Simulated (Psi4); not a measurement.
# UPBE/cc-pVTZ (sweep point 3) run of CBrCl (SMILES Cl[C]Br)

Aim: the vertical triplet–singlet gap of CBrCl at UPBE/cc-pVTZ (sweep point 3), from 2 runs. Input form: a Python script.

The results are computed with Psi4 1.11.

4 further runs of the same task are left out: 4 set aside as unsound or not needed.

## 1. The structure to begin with

CBrCl: 3 atoms, total charge 0, spin state triplet. SMILES: `Cl[C]Br`. Geometry: relaxed at GFN2-xTB.

Bond lengths: Cl1–C2 1.645 Å, C2–Br3 1.822 Å. Angles: Cl1–C2–Br3 129.6°.

## 2. A single-point energy at UPBE/cc-pVTZ (sweep point 3)

Input file calc.py:

```python
import psi4

psi4.set_memory(1600000000)
psi4.set_num_threads(1)
psi4.core.set_output_file('psi4.out', False)

mol = psi4.geometry("""
0 3
Cl     0.841840    -1.267140     0.326710
C     -0.349610    -0.272890    -0.220590
Br    -0.492230     1.540030    -0.106120
units angstrom
symmetry c1
""")

psi4.set_options({
    'basis': 'cc-pVTZ',
    'reference': 'uks',
    'puream': True,
    'scf_type': 'pk',
    'dft_radial_points': 35,
    'dft_spherical_points': 110,
    'maxiter': 150,
})

E, wfn = psi4.energy("PBE", return_wfn=True)
print('E =', round(E, 9))
for k, v in sorted(psi4.core.scalar_variables().items()):
    print(f'{k:45s} {v:18.10f}')
```

On the command line:

```
python calc.py
```

psi4.out:

```text
[...]
  Running in c1 symmetry.
[...]
  Nuclear repulsion =  194.127063731705590
[...]
  Multiplicity = 3
[...]
  Nalpha       = 30
  Nbeta        = 28
[...]
    Number of basis functions: 107
[...]
   @UKS iter   1: -3071.39482721893910   -9.14251e-01   1.18795e-02 DIIS/ADIIS
[...]
   @UKS iter  10: -3071.79140877308191   -1.30841e-07   5.35627e-07 DIIS
[...]
   @S^2 Observed:                2.005588051E+00
[...]
    Orbital Energies [Eh]
    ---------------------
    Alpha Occupied:
       1A   -481.063605     2A   -100.749082     3A    -61.860575
       4A    -55.775352     5A    -55.771629     6A    -55.771493
       7A    -10.004751     8A     -9.231229     9A     -8.454057
      10A     -7.055828    11A     -7.046595    12A     -7.046162
      13A     -6.330239    14A     -6.318682    15A     -6.318082
      16A     -2.532342    17A     -2.529289    18A     -2.528717
      19A     -2.520270    20A     -2.520257    21A     -0.850470
      22A     -0.766071    23A     -0.553371    24A     -0.432439
      25A     -0.377645    26A     -0.375385    27A     -0.302593
      28A     -0.295589    29A     -0.229757    30A     -0.169991
    Alpha Virtual:
[...]
  @UKS Final Energy: -3071.79140877308191
   => Energetics <=
    Nuclear Repulsion Energy =            194.1270637317055900
    One-Electron Energy =               -4653.7774735015273109
    Two-Electron Energy =                1512.1335033430723342
    DFT Exchange-Correlation Energy =    -124.2745023463327669
    Empirical Dispersion Energy =           0.0000000000000000
    VV10 Nonlocal Energy =                  0.0000000000000000
    Total Energy =                      -3071.7914087730819119
[...]
 Multipole Moments:
 ------------------------------------------------------------------------------------
     Multipole            Electronic (a.u.)      Nuclear  (a.u.)        Total (a.u.)
 ------------------------------------------------------------------------------------
 L = 1.  Multiply by 2.5417464519 to convert [e a0] to [Debye]
 Dipole X            :         -2.1930990            2.3767327            0.1836337
 Dipole Y            :          6.4657549           -6.3567514            0.1090035
 Dipole Z            :          0.0000000            0.0000000            0.0000000
 Magnitude           :                                                    0.2135488
[...]
```

The script printed:

```text
E = -3071.791408773
CURRENT ENERGY                                  -3071.7914087731
CURRENT REFERENCE ENERGY                        -3071.7914087731
DD SOLVATION ENERGY                                 0.0000000000
DFT FUNCTIONAL TOTAL ENERGY                     -3071.7914087731
DFT TOTAL ENERGY                                -3071.7914087731
DFT VV10 ENERGY                                     0.0000000000
DFT XC ENERGY                                    -124.2745023463
GRID ELECTRONS ALPHA                               30.0005164396
GRID ELECTRONS BETA                                28.0004144562
GRID ELECTRONS TOTAL                               58.0009308958
NUCLEAR REPULSION ENERGY                          194.1270637317
ONE-ELECTRON ENERGY                             -4653.7774735015
PCM POLARIZATION ENERGY                             0.0000000000
PE ENERGY                                           0.0000000000
SCF ITERATION ENERGY                            -3071.7914087731
SCF ITERATIONS                                     10.0000000000
SCF TOTAL ENERGY                                -3071.7914087731
TWO-ELECTRON ENERGY                              1512.1335033431
XC GRID RADIAL POINTS                              35.0000000000
XC GRID SPHERICAL POINTS                          110.0000000000
XC GRID TOTAL POINTS                            10851.0000000000
```

It took 15 s on 1 thread of AMD EPYC 9R45 (Zen 5), shared host; peak memory 1.3 GiB.

## 3. The singlet at the same level

Input file run.py:

```python
import psi4

psi4.set_memory(1600000000)
psi4.set_num_threads(1)
psi4.core.set_output_file('psi4.out', False)

molecule = psi4.geometry("""
0 1
Cl     0.841840    -1.267140     0.326710
C     -0.349610    -0.272890    -0.220590
Br    -0.492230     1.540030    -0.106120
symmetry c1
""")

psi4.set_options({
    'basis': 'cc-pVTZ',
    'puream': True,
    'scf_type': 'pk',
    'dft_radial_points': 35,
    'dft_spherical_points': 110,
})

E = psi4.energy("pbe")
print(f'total energy {E:.8f} hartree = {E * 27.211386:.5f} eV')
```

On the command line:

```
python run.py
```

psi4.out:

```text
[...]
  Running in c1 symmetry.
[...]
  Nuclear repulsion =  194.127063731705590
[...]
  Multiplicity = 1
[...]
  Nalpha       = 29
  Nbeta        = 29
[...]
    Number of basis functions: 107
[...]
   @RKS iter   1: -3071.42840373936815   -9.47828e-01   1.18323e-02 ADIIS/DIIS
[...]
   @RKS iter  10: -3071.80003683764608   -2.09598e-08   1.65918e-07 DIIS
[...]
    Orbital Energies [Eh]
    ---------------------
    Doubly Occupied:
       1A   -481.064635     2A   -100.755255     3A    -61.862155
       4A    -55.776088     5A    -55.774219     6A    -55.772404
       7A    -10.002658     8A     -9.238447     9A     -8.455624
      10A     -7.061552    11A     -7.056240    12A     -7.051364
      13A     -6.329857    14A     -6.323626    15A     -6.318189
      16A     -2.533092    17A     -2.531699    18A     -2.527824
      19A     -2.523205    20A     -2.522621    21A     -0.853151
      22A     -0.765854    23A     -0.545895    24A     -0.427848
      25A     -0.375993    26A     -0.361384    27A     -0.308540
      28A     -0.293287    29A     -0.179167
[...]
  @RKS Final Energy: -3071.80003683764608
   => Energetics <=
    Nuclear Repulsion Energy =            194.1270637317055900
    One-Electron Energy =               -4653.5963307878419073
    Two-Electron Energy =                1511.9102880339348758
    DFT Exchange-Correlation Energy =    -124.2410578154447478
    Empirical Dispersion Energy =           0.0000000000000000
    VV10 Nonlocal Energy =                  0.0000000000000000
    Total Energy =                      -3071.8000368376460756
[...]
 Multipole Moments:
 ------------------------------------------------------------------------------------
     Multipole            Electronic (a.u.)      Nuclear  (a.u.)        Total (a.u.)
 ------------------------------------------------------------------------------------
 L = 1.  Multiply by 2.5417464519 to convert [e a0] to [Debye]
 Dipole X            :         -1.9178051            2.3767327            0.4589276
 Dipole Y            :          6.5557317           -6.3567514            0.1989804
 Dipole Z            :         -0.0000000            0.0000000           -0.0000000
 Magnitude           :                                                    0.5002077
[...]
```

The script printed:

```text
total energy -3071.80003684 hartree = -83587.93652 eV
```

It took 15 s on 1 thread of AMD EPYC 9R45 (Zen 5), shared host; peak memory 1.3 GiB.

## 4. Summary of results

Level: UPBE/cc-pVTZ (sweep point 3).

| quantity | value |
| --- | --- |
| triplet: total energy | -3071.79141 Eh |
| triplet: dipole moment | 0.54 D |
| triplet: HOMO energy (highest over α and β) | -4.63 eV |
| triplet: LUMO energy (lowest over α and β) | -4.13 eV |
| triplet: ⟨S²⟩ | 2.006 |
| singlet: total energy | -3071.80004 Eh |
| singlet: dipole moment | 1.27 D |
| singlet: HOMO energy | -4.88 eV |
| singlet: LUMO energy | -4.02 eV |
| singlet: HOMO–LUMO gap | 0.86 eV |
| vertical energy of the singlet above the triplet | -0.235 eV |

**Reading.** At this shape the singlet lies 0.23 eV (22.7 kJ/mol) below the triplet.
